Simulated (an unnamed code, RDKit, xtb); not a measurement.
# C3H6BNO3: ranking a sample of isomers

Which of a sample of isomers of C3H6BNO3 is the most stable in the gas at 298.15 K, and what are its properties? The sample is small against all isomers, and the most stable one of this formula need not be in it.

The funnel: GFN2-xTB relaxations, single points with a density functional, relaxations at B3LYP/def2-SVP, harmonic vibrations (at GFN2-xTB), and a last energy at a higher level. All values are calculated.

1 further run of the same task is left out (set aside as unsound or not needed).

**1. Possible bonding patterns**

Isomers were taken from a list of plausible structures; this is a sample, not all of them. That gives 4 candidates.

| label | SMILES | spin |
| --- | --- | --- |
| c170 | O=COCC#[N+][BH2-]O | singlet |
| c649 | O=C(O)CC#[N+][BH2-]O | singlet |
| c686 | C=C(OC=O)B(N)O | singlet |
| c747 | N[B@@H-]1OC=COC=[O+]1 | singlet |

Candidates are built by distance geometry, with a force field where one applies, in up to four conformers (letters a to d).

**2. Search with GFN2-xTB**

All 12 starts are relaxed the same way. One of them, c170c (taken from a list of plausible isomers, embedded by distance geometry and UFF), in full:

start.xyz reads:

```xyz
14
c170c
C     -1.528008    -0.477878    -3.243705
C      0.440956     0.173199    -1.904776
C     -0.138698     1.074190    -0.951181
B     -1.200440     2.785991     0.724157
N     -0.635430     1.826902    -0.219924
O     -2.108602    -1.014838    -2.241382
O     -0.278732     0.112464    -3.127837
O     -2.597516     3.047251     0.357851
H     -2.060701    -0.462024    -4.216498
H      1.536744     0.457347    -2.136106
H      0.489990    -0.914768    -1.425633
H     -0.640907     3.811924     0.714401
H     -1.153123     2.340897     1.853258
H     -3.125448     2.272684     0.576995
```

Started as:

```sh
$ xtb start.xyz --gfn 2 --opt
```

The log of the run, cut to the lines that bear on the results:

```text
* xtb version 6.7.1
[...]
          :  # basis functions                  38          :
[...]
          :  # electrons                        44          :
[...]
          :  Hamiltonian                  GFN2-xTB          :
[...]
          :  net charge                          0          :
          :  unpaired electrons                  0          :
[...]
   *** convergence criteria satisfied after 13 iterations ***
[...]
   *** GEOMETRY OPTIMIZATION CONVERGED AFTER 44 ITERATIONS ***
[...]
   *** convergence criteria satisfied after 3 iterations ***
[...]
         ::                     SUMMARY                     ::
         :::::::::::::::::::::::::::::::::::::::::::::::::::::
         :: total energy             -25.812011683163 Eh    ::
         :: gradient norm              0.000512273971 Eh/a0 ::
         :: HOMO-LUMO gap              2.636777022847 eV    ::
         ::.................................................::
         :: SCC energy               -26.094067845845 Eh    ::
         :: -> isotropic ES            0.103292579355 Eh    ::
         :: -> anisotropic ES          0.004530897427 Eh    ::
         :: -> anisotropic XC          0.013500314495 Eh    ::
         :: -> dispersion             -0.008764459823 Eh    ::
         :: repulsion energy           0.282056162681 Eh    ::
         :: add. restraining           0.000000000000 Eh    ::
         :: total charge              -0.000000000000 e     ::
         :::::::::::::::::::::::::::::::::::::::::::::::::::::
[...]
        22        2.0000           -0.3777427             -10.2789 (HOMO)
        23                         -0.2808429              -7.6421 (LUMO)
[...]
     #   Z          covCN         q      C6AA      α(0)
     1   6          2.668     0.341    21.202     7.534
     2   6          3.709     0.085    19.301     6.279
     3   6          1.891     0.110    28.393     8.606
     4   5          3.458     0.302    16.868     6.836
     5   7          1.718    -0.049    22.837     7.068
     6   8          0.856    -0.353    20.762     6.109
     7   8          1.704    -0.231    17.824     5.700
     8   8          1.591    -0.516    23.267     6.510
     9   1          0.923     0.054     2.275     2.359
    10   1          0.924     0.112     1.681     2.028
    11   1          0.923     0.105     1.743     2.065
    12   1          0.933    -0.103     5.664     3.721
    13   1          0.932    -0.133     6.882     4.102
    14   1          0.806     0.276     0.798     1.403
[...]
     #   Z sym  total        # sym  WBO       # sym  WBO       # sym  WBO
 ---------------------------------------------------------------------------
     1   6      3.914 --     6      1.831     7      1.143     9      0.913
     2   6      3.936 --     3      1.040    10      0.939     7      0.938
                            11      0.935
     3   6      3.953 --     5      2.703     2      1.040
     4   5      3.412 --     8      1.006    13      0.932    12      0.905
                             5      0.520
     5   7      3.426 --     3      2.703     4      0.520
     6   8      2.091 --     1      1.831     7      0.187
     7   8      2.333 --     1      1.143     2      0.938     6      0.187
     8   8      2.064 --     4      1.006    14      0.908
     9   1      0.997 --     1      0.913
    10   1      0.987 --     2      0.939
    11   1      0.989 --     2      0.935
[...]
molecular dipole:
                 x           y           z       tot (Debye)
 q only:        1.354      -1.073      -0.775
   full:        1.369      -1.482      -1.150       5.902
molecular quadrupole (traceless):
[...]
          | TOTAL ENERGY              -25.812011683163 Eh   |
          | GRADIENT NORM               0.000512273971 Eh/α |
          | HOMO-LUMO GAP               2.636777022847 eV   |
           -------------------------------------------------
[...]
```

Hardware: 4 threads of Arm Neoverse V1, shared host.

**3. The minima found**

12 of the 12 relaxations converged; 1 ended on a minimum already found. 11 distinct structures remain:

| label | start | SMILES after | spin | energy (kcal/mol) | note |
| --- | --- | --- | --- | --- | --- |
| c747c | drawn | NBO/C=C\OC=O | singlet | 0.0 | bonds changed |
| c747b | drawn | NBO/C=C\OC=O | singlet | 0.4 | bonds changed |
| c686a | drawn | C=C(OC=O)B(N)O | singlet | 2.8 |  |
| c686b | drawn | C=C(OC=O)B(N)O | singlet | 2.8 |  |
| c686d | drawn | C=C(OC=O)B(N)O | singlet | 3.1 |  |
| c686c | drawn | C=C(OC=O)B(N)O | singlet | 4.7 |  |
| c649a | drawn | O=C(O)CC#[N+][BH2-]O | singlet | 25.9 |  |
| c649b | drawn | O=C(O)CC#[N+][BH2-]O | singlet | 26.1 |  |
| c170c | drawn | O=COCC#[N+][BH2-]O | singlet | 38.9 |  |
| c170a | drawn | O=COCC#[N+][BH2-]O | singlet | 38.9 |  |
| c170b | drawn | O=COCC#[N+][BH2-]O | singlet | 39.1 |  |

**4. Single points on the low minima**

A choice of the minima (the low ones first, few conformers of a pattern, up to a cap) and the lowest that fell apart get a single point at r2SCAN-D4/def2-SVP on the tight-binding geometry, and one at HF/STO-3G for comparison. The lowest singlets are also tried as triplets at the same geometry (label ending in t). Within 30 kcal/mol but not screened, among others: c686d, c686c. The first, c747c:

input.yaml reads:

```yaml
crystal:
  periodic: [false, false, false]
  atoms:
    - {symbol: C, position_ang: [0.678754, 0.890889, 0.497160]}
    - {symbol: C, position_ang: [1.137873, -0.207317, -0.101317]}
    - {symbol: C, position_ang: [0.131305, -0.265767, -2.228716]}
    - {symbol: B, position_ang: [0.480081, 2.657128, -1.183600]}
    - {symbol: N, position_ang: [1.648410, 2.429537, -1.911614]}
    - {symbol: O, position_ang: [0.153529, 1.994781, -0.039108]}
    - {symbol: O, position_ang: [1.216242, -0.422541, -1.480526]}
    - {symbol: O, position_ang: [-0.975747, -0.009882, -1.867485]}
    - {symbol: H, position_ang: [1.900760, 2.973623, -2.715943]}
    - {symbol: H, position_ang: [2.334912, 1.731456, -1.679584]}
    - {symbol: H, position_ang: [-0.256934, 3.508618, -1.496439]}
    - {symbol: H, position_ang: [0.670738, 0.904330, 1.582835]}
    - {symbol: H, position_ang: [1.519133, -1.041709, 0.464786]}
    - {symbol: H, position_ang: [0.423168, -0.434490, -3.280913]}
basis:
  gaussian: {orbitals: def2-SVP}
total_charge: 0
magnetization: {spin_polarized: false, initial_magnetization: 0}
hamiltonian: {xc: r2scan, dispersion: d4}
scf: {lower_state_search: "off"}
```

Started as:

```sh
$ dft run input.yaml --threads 4 --pin off --max-ram 7830MiB --events-out events.jsonl --progress --plain --runs-dir runs
```

The log of the run, cut to the lines that bear on the results:

```text
Warning: RAYON_NUM_THREADS=4 ignored (pool sized by the plan → 4); use --threads N
Functional definition: r2SCAN
  name "r2SCAN"
[...]
1577 factors; their error is unknown
[...]
mean field -11502.53994750 eV, -422.7105463691 hartree, gradient 4.4e-6 eV, S^2 0.000000; 0 other end points of the search recorded, 0 dependent functions left out
reference -11502.53995809 eV, -422.7105467581 hartree; 30, 30 occupied and 112, 112 virtual orbitals, 1577 factors
Total energy: -11502.63218119 eV, -422.7139358945 hartree
Checks for a lower state left out: stability, starts, cluster_reference, orbital_swaps, neighbouring_geometries, increment
```

It took 1.9 s on 4 threads of Arm Neoverse V1, shared host; peak memory 0.19 GiB.

Relative energies in kcal/mol, each column from its lowest structure that stays in one piece:

| label | SMILES | spin | GFN2-xTB | HF/STO-3G | r2SCAN-D4/def2-SVP |
| --- | --- | --- | --- | --- | --- |
| c686b | C=C(OC=O)B(N)O | singlet | 2.8 | 0.0 | 0.0 |
| c686a | C=C(OC=O)B(N)O | singlet | 2.8 | 0.0 | 0.2 |
| c747b | NBO/C=C\OC=O | singlet | 0.4 | 10.0 | 19.6 |
| c747c | NBO/C=C\OC=O | singlet | 0.0 | 10.7 | 20.0 |
| c649b | O=C(O)CC#[N+][BH2-]O | singlet | 26.1 | 48.0 | 46.4 |
| c649a | O=C(O)CC#[N+][BH2-]O | singlet | 25.9 | 48.7 | 46.8 |
| c686bt | C=C(OC=O)B(N)O | triplet | – | – | 85.9 |
| c747bt | NBO/C=C\OC=O | triplet | – | – | 112.4 |

Measured from c686b, GFN2-xTB misplaces c649a by 24 kcal/mol against r2SCAN-D4/def2-SVP, so minima dropped on its energies alone could hide the lowest isomer.

**5. Relaxing the best candidates**

3 candidates are relaxed at B3LYP/def2-SVP (chosen among the lowest in one piece, one conformer a pattern). The first, c686b:

input.yaml reads:

```yaml
crystal:
  periodic: [false, false, false]
  atoms:
    - {symbol: C, position_ang: [0.819793, -0.397983, 0.575296]}
    - {symbol: C, position_ang: [0.438241, 0.234728, -0.527402]}
    - {symbol: C, position_ang: [-1.812405, -0.566708, -0.649197]}
    - {symbol: B, position_ang: [1.226369, 1.439513, -1.184740]}
    - {symbol: "N", position_ang: [0.751748, 1.993001, -2.378743]}
    - {symbol: O, position_ang: [-0.711857, -0.153693, -1.249052]}
    - {symbol: O, position_ang: [-2.045860, -0.660208, 0.519245]}
    - {symbol: O, position_ang: [2.338683, 1.877941, -0.549438]}
    - {symbol: H, position_ang: [0.280174, -1.221015, 1.010474]}
    - {symbol: H, position_ang: [1.714150, -0.067853, 1.070350]}
    - {symbol: H, position_ang: [-2.550050, -0.810231, -1.439476]}
    - {symbol: H, position_ang: [1.187049, 2.753081, -2.872295]}
    - {symbol: H, position_ang: [-0.067313, 1.637584, -2.837561]}
    - {symbol: H, position_ang: [2.789829, 2.608930, -0.970804]}
basis:
  gaussian:
    orbitals: def2-SVP
hamiltonian:
  xc: {name: B3LYP}
scf:
  lower_state_search: off
relax:
  f_tol: 0.006
```

Started as:

```sh
$ dft run input.yaml --threads 4 --pin off --max-ram 7830MiB --events-out events.jsonl --progress --plain --runs-dir runs
```

The log of the run:

```text
Warning: RAYON_NUM_THREADS=4 ignored (pool sized by the plan → 4); use --threads N
The last accepted step is kept in runs//last_step.txt (removed where the run ends without a failure and the disk answers)
Functional definition: B3LYP
  name "B3LYP"
  parameter a0 = 0.2
  parameter ax = 0.72
  parameter ac = 0.81
  exchange = (1 - a0 - ax)*slater_x + ax*b88_x + a0*exact_x
  correlation = (1 - ac)*vwn_rpa_c + ac*lyp_c
these checks for a lower state are left out or cut short: stability, starts, cluster_reference, orbital_swaps, neighbouring_geometries, increment
1583 factors; integrals over basis functions are off by at most 3.2e-4 eV
mean field evaluation 1: about -11496.1436 eV, gradient 8.4e1 eV
mean field evaluation 2: about -11481.2618 eV, gradient 1.2e2 eV
mean field evaluation 4: about -11509.5770 eV, gradient 7.2e0 eV
mean field evaluation 8: about -11509.7395 eV, gradient 3.3e-1 eV
mean field evaluation 16: about -11509.7398 eV, gradient 1.1e-4 eV
mean field -11509.73978034 eV, -422.9751353457 hartree, gradient 9.0e-6 eV, S^2 0.000000; 0 other end points of the search recorded, 0 dependent functions left out
the calculation of the forces begins
reference -11509.74004304 eV, -422.9751449997 hartree; 30, 30 occupied and 112, 112 virtual orbitals, 1583 factors
relax step   1: F+E_penalty+E_count = -11509.73978034 eV  Δ(F+E_penalty+E_count) = +0.000e0 eV  max|allowed force component| = 1.204e0 eV/Å  Δτ_max = 0.0000 Å  (17 SCF iters, accepted)
these checks for a lower state are left out or cut short: stability, starts, cluster_reference, orbital_swaps, neighbouring_geometries, increment
1583 factors; integrals over basis functions are off by at most 3.2e-4 eV
mean field -11509.78964000 eV, -422.9769676545 hartree, gradient 1.6e-6 eV, S^2 0.000000; 0 other end points of the search recorded, 0 dependent functions left out
the calculation of the forces begins
reference -11509.78990482 eV, -422.9769773863 hartree; 30, 30 occupied and 112, 112 virtual orbitals, 1583 factors
relax step   2: F+E_penalty+E_count = -11509.78964000 eV  Δ(F+E_penalty+E_count) = -4.986e-2 eV  max|allowed force component| = 5.541e-1 eV/Å  Δτ_max = 0.0526 Å  (21 SCF iters, accepted)
these checks for a lower state are left out or cut short: stability, starts, cluster_reference, orbital_swaps, neighbouring_geometries, increment
1583 factors; integrals over basis functions are off by at most 3.3e-4 eV
mean field evaluation 32: about -11509.7761 eV, gradient 3.3e-4 eV
mean field -11509.77614669 eV, -422.9764717842 hartree, gradient 1.7e-6 eV, S^2 0.000000; 0 other end points of the search recorded, 0 dependent functions left out
the calculation of the forces begins
reference -11509.77641235 eV, -422.9764815474 hartree; 30, 30 occupied and 112, 112 virtual orbitals, 1583 factors
relax step   3: F+E_penalty+E_count = -11509.77614669 eV  Δ(F+E_penalty+E_count) = +1.349e-2 eV  max|allowed force component| = 6.783e-1 eV/Å  Δτ_max = 0.1133 Å  (22 SCF iters, rejected (line search))
[... from here on, the SCF cycles and remarks between the steps are left out ...]
relax step   4: F+E_penalty+E_count = -11509.80151187 eV  Δ(F+E_penalty+E_count) = -1.187e-2 eV  max|allowed force component| = 3.184e-1 eV/Å  Δτ_max = 0.0566 Å  (21 SCF iters, accepted)
relax step   5: F+E_penalty+E_count = -11509.81012642 eV  Δ(F+E_penalty+E_count) = -8.615e-3 eV  max|allowed force component| = 2.857e-1 eV/Å  Δτ_max = 0.0996 Å  (21 SCF iters, accepted)
relax step   6: F+E_penalty+E_count = -11509.81943458 eV  Δ(F+E_penalty+E_count) = -9.308e-3 eV  max|allowed force component| = 2.671e-1 eV/Å  Δτ_max = 0.1500 Å  (21 SCF iters, accepted)
relax step   7: F+E_penalty+E_count = -11509.83062691 eV  Δ(F+E_penalty+E_count) = -1.119e-2 eV  max|allowed force component| = 9.541e-2 eV/Å  Δτ_max = 0.2000 Å  (21 SCF iters, accepted)
relax step   8: F+E_penalty+E_count = -11509.81979157 eV  Δ(F+E_penalty+E_count) = +1.084e-2 eV  max|allowed force component| = 1.228e0 eV/Å  Δτ_max = 0.1978 Å  (21 SCF iters, rejected (line search))
relax step   9: F+E_penalty+E_count = -11509.83511106 eV  Δ(F+E_penalty+E_count) = -4.484e-3 eV  max|allowed force component| = 4.608e-2 eV/Å  Δτ_max = 0.0989 Å  (21 SCF iters, accepted)
relax step  10: F+E_penalty+E_count = -11509.83653098 eV  Δ(F+E_penalty+E_count) = -1.420e-3 eV  max|allowed force component| = 3.078e-1 eV/Å  Δτ_max = 0.0975 Å  (21 SCF iters, accepted)
relax step  11: F+E_penalty+E_count = -11509.82846167 eV  Δ(F+E_penalty+E_count) = +8.069e-3 eV  max|allowed force component| = 6.101e-1 eV/Å  Δτ_max = 0.0692 Å  (21 SCF iters, rejected (line search))
relax step  12: F+E_penalty+E_count = -11509.83831410 eV  Δ(F+E_penalty+E_count) = -1.783e-3 eV  max|allowed force component| = 5.771e-2 eV/Å  Δτ_max = 0.0346 Å  (22 SCF iters, accepted)
relax step  13: F+E_penalty+E_count = -11509.83873511 eV  Δ(F+E_penalty+E_count) = -4.210e-4 eV  max|allowed force component| = 1.486e-2 eV/Å  Δτ_max = 0.0364 Å  (22 SCF iters, accepted)
relax step  14: F+E_penalty+E_count = -11509.44143762 eV  Δ(F+E_penalty+E_count) = +3.973e-1 eV  max|allowed force component| = 3.987e0 eV/Å  Δτ_max = 0.0925 Å  (20 SCF iters, rejected (line search))
relax step  15: F+E_penalty+E_count = -11509.83873573 eV  Δ(F+E_penalty+E_count) = -6.168e-7 eV  max|allowed force component| = 1.425e-2 eV/Å  Δτ_max = 0.0004 Å  (10 SCF iters, accepted)
relax step  16: F+E_penalty+E_count = -11509.83888049 eV  Δ(F+E_penalty+E_count) = -1.448e-4 eV  max|allowed force component| = 3.201e-2 eV/Å  Δτ_max = 0.0379 Å  (22 SCF iters, accepted)
relax step  17: F+E_penalty+E_count = -11509.83881744 eV  Δ(F+E_penalty+E_count) = +6.305e-5 eV  max|allowed force component| = 3.734e-2 eV/Å  Δτ_max = 0.0099 Å  (15 SCF iters, rejected (line search))
these checks for a lower state are left out or cut short: stability, starts, cluster_reference, orbital_swaps, neighbouring_geometries, increment
1583 factors; integrals over basis functions are off by at most 3.1e-4 eV
mean field -11509.83890303 eV, -422.9787780375 hartree, gradient 2.7e-6 eV, S^2 0.000000; 0 other end points of the search recorded, 0 dependent functions left out
the calculation of the forces begins
reference -11509.83916388 eV, -422.9787876233 hartree; 30, 30 occupied and 112, 112 virtual orbitals, 1583 factors
relax step  18: F+E_penalty+E_count = -11509.83890303 eV  Δ(F+E_penalty+E_count) = -2.254e-5 eV  max|allowed force component| = 2.525e-3 eV/Å  Δτ_max = 0.0030 Å  (14 SCF iters, accepted)
Total energy: -11509.83916388 eV, -422.9787876233 hartree
Atom 0 at     0.751799    -0.242550     0.694670 Å, force     0.001470    -0.000611     0.002525 eV/Å
Atom 1 at     0.369765     0.369391    -0.435813 Å, force    -0.000384     0.001018    -0.001587 eV/Å
Atom 2 at    -1.817911    -0.704837    -0.719721 Å, force    -0.000602     0.000159    -0.000347 eV/Å
Atom 3 at     1.244835     1.446411    -1.196009 Å, force     0.000866    -0.000223    -0.000219 eV/Å
Atom 4 at     0.748536     2.024466    -2.379771 Å, force    -0.000405    -0.000001     0.000030 eV/Å
Atom 5 at    -0.850771     0.145514    -1.104115 Å, force    -0.001178    -0.000671    -0.000295 eV/Å
Atom 6 at    -1.829946    -1.420334     0.241836 Å, force     0.000329    -0.000194     0.000013 eV/Å
Atom 7 at     2.459614     1.751721    -0.635788 Å, force     0.000361     0.000226    -0.000415 eV/Å
Atom 8 at     0.153936    -0.983441     1.220518 Å, force     0.000206    -0.000044     0.000159 eV/Å
Atom 9 at     1.729227     0.036294     1.094864 Å, force    -0.000781     0.000027     0.000116 eV/Å
Atom 10 at    -2.641812    -0.639610    -1.463839 Å, force    -0.000049    -0.000090    -0.000167 eV/Å
Atom 11 at     1.229422     2.718950    -2.937462 Å, force    -0.000109    -0.000060     0.000303 eV/Å
Atom 12 at    -0.157868     1.755433    -2.742024 Å, force     0.000152     0.000635    -0.000108 eV/Å
Atom 13 at     2.969725     2.409678    -1.120690 Å, force     0.000124    -0.000172    -0.000008 eV/Å
Dipole moment:     0.174004     0.592189    -0.666100 e Å
Checks for a lower state left out: stability, starts, cluster_reference, orbital_swaps, neighbouring_geometries, increment
```

Run time: 39 s. Hardware: 4 threads of Arm Neoverse V1, shared host; peak memory 0.36 GiB.

Energy change by step (eV): 0.0000, -0.0499, -0.0364, -0.0617, -0.0703, -0.0797, -0.0908, -0.0800, -0.0953, -0.0968, -0.0887, -0.0985, -0.0990, 0.2983, -0.0990, -0.0991, -0.0990, -0.0991.

After the run. Bond lengths: C1–C2 1.341 Å, C2–B4 1.582 Å, B4–N5 1.408 Å, C2–O6 1.409 Å, C3–O6 1.344 Å, C3–O7 1.199 Å, B4–O8 1.372 Å, C1–H9 1.088 Å, C1–H10 1.092 Å, C3–H11 1.112 Å, N5–H12 1.012 Å, N5–H13 1.013 Å, O8–H14 0.963 Å. Some angles: C1–C2–B4 123.9°, C1–C2–O6 125.0°, B4–C2–O6 111.1°, C2–B4–N5 119.2°, C2–B4–O8 116.4°, N5–B4–O8 124.3°, C2–O6–C3 126.0°, O6–C3–O7 127.9°, C2–C1–H9 124.2°, C2–C1–H10 116.6°.

**6. The relaxed candidates**

| label | spin | r2SCAN-D4/def2-SVP (kcal/mol) | B3LYP/def2-SVP, relaxed (kcal/mol) | time | note |
| --- | --- | --- | --- | --- | --- |
| c686b | singlet | 0.0 | 0.0 | 39 s |  |
| c747b | singlet | 19.6 | 19.4 | 31 s |  |
| c649b | singlet | 46.4 | 39.0 | 3.5 min | fell apart (BO.N#CCC(=O)O) |

c686b: Bond lengths: C1–C2 1.341 Å, C2–B4 1.582 Å, B4–N5 1.408 Å, C2–O6 1.409 Å, C3–O6 1.344 Å, C3–O7 1.199 Å, B4–O8 1.372 Å, C1–H9 1.088 Å, C1–H10 1.092 Å, C3–H11 1.112 Å, N5–H12 1.012 Å, N5–H13 1.013 Å, O8–H14 0.963 Å. Some angles: C1–C2–B4 123.9°, C1–C2–O6 125.0°, B4–C2–O6 111.1°, C2–B4–N5 119.2°, C2–B4–O8 116.4°, N5–B4–O8 124.3°, C2–O6–C3 126.0°, O6–C3–O7 127.9°, C2–C1–H9 124.2°, C2–C1–H10 116.6°.

c747b: Bond lengths: C1–C2 1.342 Å, B4–N5 1.396 Å, C1–O6 1.343 Å, B4–O6 1.385 Å, C2–O7 1.389 Å, C3–O7 1.348 Å, C3–O8 1.197 Å, N5–H9 1.011 Å, N5–H10 1.014 Å, B4–H11 1.206 Å, C1–H12 1.095 Å, C2–H13 1.091 Å, C3–H14 1.110 Å. Some angles: C1–C2–O7 129.5°, C2–C1–O6 131.4°, N5–B4–O6 117.7°, C1–O6–B4 128.2°, C2–O7–C3 121.9°, O7–C3–O8 126.6°, C1–C2–H13 118.9°, O7–C2–H13 111.6°, C2–C1–H12 115.9°, O6–C1–H12 112.7°.

c649b: Bond lengths: C1–C2 1.529 Å, C2–C3 1.460 Å, C3–N5 1.157 Å, C1–O6 1.201 Å, C1–O7 1.338 Å, B4–O8 1.352 Å, O7–H9 0.974 Å, C2–H10 1.103 Å, C2–H11 1.102 Å, B4–H12 1.211 Å, B4–H13 1.207 Å, O8–H14 0.965 Å. Some angles: C1–C2–C3 116.9°, C2–C1–O6 122.4°, C2–C1–O7 113.0°, O6–C1–O7 124.6°, C2–C3–N5 178.2°, C1–C2–H10 107.1°, C1–C2–H11 107.1°, C3–C2–H10 109.5°, C3–C2–H11 109.7°, C1–O7–H9 107.5°.

(Part 1 of 2 ends here.)
